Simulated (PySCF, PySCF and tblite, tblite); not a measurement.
# C₆H₈F₂O: conformers and averaged spectra

Which conformers does C₆H₈F₂O (`FC(F)C1=CCCCO1`) populate, and what do their averaged NMR parameters look like?

Programs: PySCF 2.14.0 with density-fitted response routines of our own, and tblite 0.8.0. All values are computed, except where a source is named. Atoms count from 0 throughout.

### 1 The molecule as given

17 atoms, charge 0, multiplicity 1; geometry from: MMFF94s geometry.

Bonds of the start (Å): C1–C3 1.50, C1–F2 1.38, C1–H9 1.09, C3–C4 1.36, C3–O8 1.37, C4–C5 1.50, C4–H10 1.08, C5–C6 1.52, C5–H11 1.10, C5–H12 1.09, C6–C7 1.52, C6–H13 1.09, C6–H14 1.11, C7–H15 1.09, C7–H16 1.10, C7–O8 1.43, F0–C1 1.36.

### 2 GFN2-xTB relaxation, conformer 1

What the job is given:

```
{"job": {"xc": "GFN2-xTB", "basis": "xTB", "kind": "relax"}, "charge": 0, "multiplicity": 1}
F      2.993300     0.080100    -1.312800
C      2.477000     0.414400    -0.100000
F      3.154000    -0.373900     0.812600
C      0.988800     0.196500    -0.051900
C      0.405200    -0.766400     0.714400
C     -1.080700    -0.946400     0.787800
C     -1.810900     0.227300     0.146700
C     -1.075000     0.657600    -1.107500
O      0.265200     1.066800    -0.828600
H      2.727800     1.452600     0.124600
H      1.018400    -1.443500     1.294400
H     -1.386400    -1.047200     1.839100
H     -1.347900    -1.878800     0.293300
H     -2.843700    -0.052100    -0.073500
H     -1.836900     1.071400     0.860100
H     -1.058600    -0.152700    -1.842600
H     -1.596500     1.506400    -1.566200
```

Launch:

```
> OMP_NUM_THREADS=1 python ens_run.py task.json out
```

The driver reads the study from task.json and runs its stages one after another.

What it wrote:

```text
step      E/eV     max force
  0    -828.49999    2.180
  1    -828.54013    1.577
  2    -828.56169    0.340
  3    -828.56853    0.278
  4    -828.58196    0.232
  5    -828.58583    0.160
  6    -828.59061    0.138
  7    -828.59243    0.105
  8    -828.59370    0.074
  9    -828.59446    0.085
 10    -828.59524    0.087
 11    -828.59602    0.083
 12    -828.59689    0.077
 13    -828.59776    0.085
 14    -828.59856    0.075
 15    -828.59930    0.061
 16    -828.60002    0.064
 17    -828.60074    0.061
 18    -828.60149    0.073
 19    -828.60229    0.077
 20    -828.60313    0.066
 21    -828.60383    0.052
 22    -828.60429    0.053
 23    -828.60461    0.049
 24    -828.60498    0.061
 25    -828.60554    0.074
 26    -828.60632    0.079
 27    -828.60723    0.080
 28    -828.60815    0.072
 29    -828.60909    0.084
 30    -828.61016    0.096
 31    -828.61137    0.095
 32    -828.61259    0.082
 33    -828.61373    0.096
 34    -828.61485    0.097
 35    -828.61596    0.088
 36    -828.61705    0.075
 37    -828.61764    0.121
 38    -828.61867    0.126
 39    -828.61955    0.095
 40    -828.62126    0.072
 41    -828.62210    0.076
 42    -828.62365    0.075
 43    -828.62444    0.057
 44    -828.62504    0.064
 45    -828.62568    0.058
 46    -828.62691    0.063
 47    -828.62762    0.073
 48    -828.62872    0.081
 49    -828.62955    0.062
 50    -828.62985    0.134
 51    -828.63052    0.062
 52    -828.63089    0.044
 53    -828.63139    0.043
 54    -828.63175    0.058
 55    -828.63227    0.062
 56    -828.63281    0.055
 57    -828.63341    0.050
 58    -828.63394    0.049
 59    -828.63438    0.057
 60    -828.63474    0.049
 61    -828.63507    0.035
 62    -828.63507    0.035
 63    -828.63518    0.028
 64    -828.63547    0.028
 65    -828.63554    0.029
 66    -828.63567    0.025
 67    -828.63577    0.031
 68    -828.63590    0.033
 69    -828.63602    0.031
 70    -828.63613    0.025
 71    -828.63625    0.026
 72    -828.63639    0.038
 73    -828.63657    0.044
 74    -828.63676    0.035
 75    -828.63690    0.025
 76    -828.63699    0.025
 77    -828.63704    0.023
 78    -828.63707    0.016
 79    -828.63710    0.012
 80    -828.63712    0.013
 81    -828.63715    0.016
 82    -828.63717    0.015
 83    -828.63720    0.011
 84    -828.63722    0.013
 85    -828.63725    0.015
 86    -828.63729    0.014
 87    -828.63733    0.014
 88    -828.63737    0.016
 89    -828.63741    0.018
 90    -828.63745    0.017
 91    -828.63748    0.016
 92    -828.63750    0.013
 93    -828.63752    0.011
 94    -828.63754    0.012
 95    -828.63756    0.010
 96    -828.63758    0.008
 97    -828.63758    0.007
 98    -828.63759    0.007
 99    -828.63759    0.006
100    -828.63760    0.007
101    -828.63760    0.007
102    -828.63761    0.007
103    -828.63762    0.007
104    -828.63763    0.007
105    -828.63764    0.007
106    -828.63765    0.008
107    -828.63766    0.008
108    -828.63767    0.009
109    -828.63768    0.009
110    -828.63770    0.010
111    -828.63772    0.012
112    -828.63774    0.011
113    -828.63777    0.011
114    -828.63779    0.014
115    -828.63782    0.015
116    -828.63786    0.016
117    -828.63790    0.017
118    -828.63794    0.017
119    -828.63798    0.014
120    -828.63801    0.014
121    -828.63804    0.015
122    -828.63806    0.013
123    -828.63808    0.010
124    -828.63810    0.016
125    -828.63811    0.014
126    -828.63813    0.011
127    -828.63815    0.009
128    -828.63817    0.009
129    -828.63818    0.009
130    -828.63819    0.007
131    -828.63821    0.008
132    -828.63822    0.009
133    -828.63823    0.009
134    -828.63824    0.007
135    -828.63824    0.004
136    -828.63824    0.003
```

The energy fell by 0.138 eV, and the atoms moved 0.39 Å (root mean square).

**GFN2-xTB relaxation, conformer 2**

What the job is given:

```
{"job": {"xc": "GFN2-xTB", "basis": "xTB", "kind": "relax"}, "charge": 0, "multiplicity": 1}
F      3.104700     0.366300     0.997300
C      2.495400     0.204500    -0.223200
F      2.855000     1.275500    -0.964300
C      1.000300     0.095200    -0.086400
C      0.302400    -0.982100    -0.502300
C     -1.181200    -1.112300    -0.330900
C     -1.714400    -0.043300     0.613600
C     -1.011800     1.279900     0.344600
O      0.401800     1.173600     0.534000
H      2.936400    -0.687500    -0.675300
H      0.807900    -1.809000    -1.001600
H     -1.421700    -2.108900     0.065200
H     -1.662900    -1.020700    -1.299000
H     -2.795600     0.050700     0.501900
H     -1.517200    -0.343200     1.654100
H     -1.218200     1.627100    -0.668000
H     -1.387900     2.046100     1.030600
```

What it wrote:

```text
step      E/eV     max force
  0    -828.44325    1.297
  1    -828.47374    0.543
  2    -828.48241    0.313
  3    -828.48961    0.260
  4    -828.50142    0.179
  5    -828.50430    0.149
  6    -828.50826    0.121
  7    -828.50972    0.087
  8    -828.51060    0.059
  9    -828.51100    0.048
 10    -828.51141    0.043
 11    -828.51177    0.047
 12    -828.51209    0.047
 13    -828.51238    0.045
 14    -828.51270    0.046
 15    -828.51304    0.054
 16    -828.51341    0.055
 17    -828.51383    0.066
 18    -828.51437    0.072
 19    -828.51500    0.057
 20    -828.51555    0.043
 21    -828.51589    0.037
 22    -828.51589    0.037
 23    -828.51601    0.032
 24    -828.51634    0.028
 25    -828.51643    0.030
 26    -828.51664    0.026
 27    -828.51674    0.026
 28    -828.51687    0.024
 29    -828.51697    0.029
 30    -828.51707    0.028
 31    -828.51716    0.028
 32    -828.51724    0.022
 33    -828.51731    0.023
 34    -828.51739    0.021
 35    -828.51747    0.024
 36    -828.51755    0.021
 37    -828.51764    0.022
 38    -828.51773    0.023
 39    -828.51781    0.021
 40    -828.51788    0.019
 41    -828.51794    0.021
 42    -828.51800    0.018
 43    -828.51805    0.021
 44    -828.51811    0.022
 45    -828.51817    0.017
 46    -828.51821    0.015
 47    -828.51824    0.014
 48    -828.51827    0.013
 49    -828.51831    0.013
 50    -828.51833    0.011
 51    -828.51835    0.011
 52    -828.51837    0.008
 53    -828.51838    0.008
 54    -828.51839    0.008
 55    -828.51840    0.008
 56    -828.51841    0.008
 57    -828.51842    0.006
 58    -828.51842    0.006
 59    -828.51843    0.004
 60    -828.51843    0.005
 61    -828.51844    0.004
 62    -828.51844    0.003
```

Gain 0.075 eV; displacement 0.07 Å root mean square.

### 3 Shieldings, conformer 1: PBE0/pcSseg-1

What the job is given:

```
{"job": {"xc": "PBE0", "basis": "pcSseg-1", "kind": "nmr", "pop": true}, "charge": 0, "multiplicity": 1}
F      3.093707    -0.574584    -0.755861
C      2.436710     0.423459    -0.107257
F      2.967118     0.455765     1.140691
C      0.952817     0.166086    -0.069278
C      0.414005    -0.842959     0.609404
C     -1.067699    -1.045348     0.682018
C     -1.770890     0.233403     0.230602
C     -1.094777     0.748566    -1.036551
O      0.265461     1.081245    -0.812507
H      2.671391     1.372004    -0.611137
H      1.055294    -1.521476     1.146903
H     -1.352364    -1.297599     1.705228
H     -1.357466    -1.887705     0.046311
H     -2.827590     0.054945     0.034782
H     -1.682662     0.993863     1.008509
H     -1.148923    -0.014921    -1.823785
H     -1.561130     1.667285    -1.397980
```

What it wrote:

```text
coarse grid: 14736 points
cycle   1  E = -507.5495316528  dE =  1.419e+00  |g| = 8.168e-01  |ddm| = 3.697e+00
cycle   2  E = -507.4413951252  dE =  1.081e-01  |g| = 1.172e+00  |ddm| = 1.228e+00
cycle   3  E = -507.6656624628  dE = -2.243e-01  |g| = 7.752e-02  |ddm| = 7.373e-01
cycle   4  E = -507.6666677808  dE = -1.005e-03  |g| = 3.600e-02  |ddm| = 9.156e-02
cycle   5  E = -507.6669588669  dE = -2.911e-04  |g| = 7.695e-03  |ddm| = 3.621e-02
cycle   6  E = -507.6669689743  dE = -1.011e-05  |g| = 3.081e-03  |ddm| = 7.663e-03
cycle   7  E = -507.6669711750  dE = -2.201e-06  |g| = 7.774e-04  |ddm| = 3.043e-03
final grid: 144640 points
cycle   8  E = -507.7441029817  dE = -3.809e-05  |g| = 1.305e-02  |ddm| = 3.055e-02
cycle   9  E = -507.7440533791  dE =  4.960e-05  |g| = 2.093e-02  |ddm| = 2.339e-02
cycle  10  E = -507.7441349434  dE = -8.156e-05  |g| = 2.264e-03  |ddm| = 1.569e-02
cycle  11  E = -507.7441361523  dE = -1.209e-06  |g| = 3.942e-04  |ddm| = 2.277e-03
cycle  12  E = -507.7441361765  dE = -2.422e-08  |g| = 1.734e-04  |ddm| = 3.840e-04
cycle  13  E = -507.7441361823  dE = -5.813e-09  |g| = 3.699e-05  |ddm| = 1.364e-04
cycle  14  E = -507.7441361826  dE = -2.988e-10  |g| = 9.931e-06  |ddm| = 3.823e-05
converged SCF energy = -507.7441361826

GIAO shielding tensors (ppm)
atom      isotropic    diamagn.    paramagn.     s11        s22        s33       span
  0 F      296.646     471.419    -174.773    193.151    339.513    357.273    164.122
  1 C       67.308     236.917    -169.609     55.712     69.313     76.899     21.187
  2 F      299.355     472.021    -172.666    197.493    338.645    361.927    164.434
  3 C       26.390     255.419    -229.030    -78.105     51.971    105.303    183.409
  4 C       79.199     256.299    -177.099    -15.523     82.723    170.398    185.920
  5 C      162.827     246.809     -83.982    152.663    160.746    175.073     22.410
  6 C      161.940     249.042     -87.102    153.815    160.648    171.357     17.541
  7 C      117.689     244.623    -126.934     93.020    105.325    154.721     61.701
  8 O      220.037     399.013    -178.976    126.943    221.573    311.594    184.651
  9 H       25.558      27.008      -1.451     23.654     25.015     28.004      4.350
 10 H       26.039      32.260      -6.221     23.171     25.716     29.231      6.061
 11 H       29.503      29.339       0.165     24.783     27.402     36.326     11.543
 12 H       29.415      29.551      -0.136     25.324     26.883     36.038     10.714
 13 H       30.115      29.218       0.896     25.695     27.838     36.811     11.116
 14 H       29.895      30.665      -0.770     26.290     27.583     35.813      9.523
 15 H       27.794      30.134      -2.341     23.010     27.179     33.192     10.182
 16 H       27.286      29.001      -1.715     22.650     26.931     32.276      9.626
```

Run time: 55 s. Hardware: 1 thread of Arm Neoverse N1, shared host; peak memory 0.91 GiB.

Key values: HOMO -6.74 eV, LUMO 0.10 eV; dipole 3.25 D.

Orbitals, density, ELF and potential are computed afterwards from the orbital file.

Frontier orbitals at PBE0/pcSseg-1, with the share of their density that lies nearest to each atom:

| orbital | energy (eV) | lies on |
| --- | --- | --- |
| HOMO | -6.74 | C4 33 %; O8 25 %; C3 21 % |
| LUMO | 0.10 | C3, C4 about 27 % each; C1 7 %; O8 6 % |

ELF in a plane through or near 10 of the atoms.

Values, 10 rows by 14 columns:
```
0.00 0.00 0.00 0.00 0.00 0.00 0.00 0.00 0.00 0.00 0.00 0.00 0.00 0.00
0.00 0.00 0.00 0.00 0.00 0.00 0.00 0.00 0.00 0.00 0.00 0.00 0.00 0.00
0.00 0.00 0.00 0.00 0.01 0.90 0.75 0.01 0.78 0.87 0.04 0.00 0.00 0.00
0.00 0.00 0.01 0.08 0.00 0.95 0.94 0.50 0.82 0.85 0.04 0.00 0.00 0.00
0.00 0.00 0.06 0.17 0.17 0.25 0.49 0.65 0.56 0.77 0.48 0.49 0.00 0.00
0.00 0.00 0.02 0.34 0.62 0.74 0.26 0.10 0.66 0.28 1.00 0.99 0.07 0.00
0.00 0.00 0.28 0.99 0.97 0.06 0.52 0.79 0.18 0.45 0.10 0.13 0.00 0.00
0.00 0.00 0.03 0.74 0.30 0.18 0.73 0.13 0.97 1.00 0.16 0.00 0.00 0.00
0.00 0.00 0.00 0.00 0.00 0.00 0.00 0.00 0.64 0.73 0.01 0.00 0.00 0.00
0.00 0.00 0.00 0.00 0.00 0.00 0.00 0.00 0.00 0.00 0.00 0.00 0.00 0.00
```
The map spans 11.3 Å across and 9.7 Å up, centred on the molecule. Atoms in the plane (x, y in Å): C1 (-2.5, -0.3), C3 (-1.0, -0.1), C4 (-0.4, 1.1), C5 (1.1, 1.2), C6 (1.8, -0.1), O8 (-0.3, -1.3), H9 (-2.8, -1.3), H10 (-1.0, 1.9), H13 (2.8, -0.2), H16 (1.4, -2.2).

log10 of the density (e/Å³) in the same plane.

Ten even steps from ' ' (-4.0) to '@' (1.6):
```
                                                        
                                                        
                    ....................                
                  ..::::::::::::------::..              
              ..::--========--====++==--::..            
            ..::--==++****++++++****++==--::            
      ..::--------==**####******####**++--::..          
      ::====++++====++##########%%##**++==--::..        
    ..--==++******++**##############****++==----..      
    ..--==++**####**######********######**++==--::      
    ..--==++**%%@@####@@##****++**########**++==::..    
    ..::==++**####****########**######****++==--::      
    ..::==++**##**++++##@@@@########**++====--::..      
      ::--==++**++==++**######**####**++----::..        
      ..::----==----==++++++++++**##**++--::..          
        ....::::::::--==========++**++==--..            
                    ....::::::----==--::..              
                            ....::::::..                
                                                        
                                                        
```
The map spans 11.3 Å across and 9.7 Å up, centred on the molecule. Atoms in the plane (x, y in Å): C1 (-2.5, -0.3), C3 (-1.0, -0.1), C4 (-0.4, 1.1), C5 (1.1, 1.2), C6 (1.8, -0.1), O8 (-0.3, -1.3), H9 (-2.8, -1.3), H10 (-1.0, 1.9), H13 (2.8, -0.2), H16 (1.4, -2.2).

On the surface of density 0.002 e/bohr³ the electrostatic potential runs from -0.99 V near F0 to 0.98 V near H16.

### 4 Shieldings, conformer 2: PBE0/pcSseg-1

What the job is given:

```
{"job": {"xc": "PBE0", "basis": "pcSseg-1", "kind": "nmr", "pop": false}, "charge": 0, "multiplicity": 1}
F      3.017028     0.371766     1.036502
C      2.462309     0.199881    -0.188142
F      2.840987     1.270942    -0.928006
C      0.959752     0.093771    -0.103352
C      0.297881    -0.986430    -0.513760
C     -1.188026    -1.105602    -0.358602
C     -1.673361    -0.060493     0.643950
C     -1.013034     1.275906     0.320049
O      0.396156     1.207419     0.430546
H      2.914356    -0.697161    -0.638655
H      0.831702    -1.814933    -0.948016
H     -1.440473    -2.110478    -0.014530
H     -1.676391    -0.962046    -1.327479
H     -2.756882     0.046537     0.609067
H     -1.383487    -0.358561     1.653010
H     -1.275829     1.584217    -0.700744
H     -1.319684     2.057293     1.018253
```

What it wrote:

```text
coarse grid: 14736 points
cycle   1  E = -507.5471530988  dE =  1.431e+00  |g| = 8.214e-01  |ddm| = 3.702e+00
cycle   2  E = -507.4338344655  dE =  1.133e-01  |g| = 1.192e+00  |ddm| = 1.270e+00
cycle   3  E = -507.6645508606  dE = -2.307e-01  |g| = 8.689e-02  |ddm| = 7.849e-01
cycle   4  E = -507.6656584015  dE = -1.108e-03  |g| = 4.633e-02  |ddm| = 9.591e-02
cycle   5  E = -507.6660913770  dE = -4.330e-04  |g| = 1.526e-02  |ddm| = 4.925e-02
cycle   6  E = -507.6661339571  dE = -4.258e-05  |g| = 6.013e-03  |ddm| = 1.729e-02
cycle   7  E = -507.6661420121  dE = -8.055e-06  |g| = 5.729e-04  |ddm| = 5.436e-03
final grid: 144640 points
cycle   8  E = -507.7445136371  dE = -4.725e-05  |g| = 1.209e-02  |ddm| = 3.408e-02
cycle   9  E = -507.7444795077  dE =  3.413e-05  |g| = 1.839e-02  |ddm| = 2.110e-02
cycle  10  E = -507.7445416560  dE = -6.215e-05  |g| = 2.040e-03  |ddm| = 1.370e-02
cycle  11  E = -507.7445425999  dE = -9.439e-07  |g| = 4.406e-04  |ddm| = 2.248e-03
cycle  12  E = -507.7445426355  dE = -3.552e-08  |g| = 1.775e-04  |ddm| = 4.620e-04
cycle  13  E = -507.7445426418  dE = -6.318e-09  |g| = 3.938e-05  |ddm| = 1.413e-04
cycle  14  E = -507.7445426421  dE = -3.356e-10  |g| = 1.014e-05  |ddm| = 3.964e-05
converged SCF energy = -507.7445426421

GIAO shielding tensors (ppm)
atom      isotropic    diamagn.    paramagn.     s11        s22        s33       span
  0 F      309.519     469.233    -159.713    199.106    334.598    394.855    195.749
  1 C       66.114     236.374    -170.259     54.286     69.890     74.166     19.880
  2 F      307.960     468.901    -160.941    201.088    332.532    390.259    189.171
  3 C       29.198     253.219    -224.021    -73.994     51.749    109.838    183.832
  4 C       78.381     257.395    -179.014    -15.348     89.072    161.419    176.767
  5 C      162.510     246.868     -84.359    153.001    160.532    173.995     20.993
  6 C      162.212     249.038     -86.826    154.018    160.851    171.765     17.747
  7 C      118.529     244.414    -125.885     93.962    106.829    154.796     60.833
  8 O      225.579     398.536    -172.957    116.919    226.877    332.941    216.022
  9 H       25.643      27.292      -1.649     23.957     24.701     28.270      4.313
 10 H       26.577      33.077      -6.500     24.130     27.018     28.583      4.454
 11 H       29.597      29.363       0.233     24.941     27.403     36.447     11.505
 12 H       29.467      29.543      -0.076     25.444     26.886     36.072     10.628
 13 H       30.120      29.226       0.894     25.679     27.852     36.830     11.151
 14 H       29.913      30.640      -0.727     26.300     27.589     35.851      9.551
 15 H       27.829      30.074      -2.245     22.894     27.240     33.352     10.458
 16 H       27.207      28.899      -1.692     22.464     26.960     32.198      9.734
```

Wall time 41 s (1 thread of Arm Neoverse N1, shared host); peak memory 0.95 GiB.

This run: HOMO -6.86 eV, LUMO 0.18 eV; dipole 3.75 D.

[end of part 1 of 2]
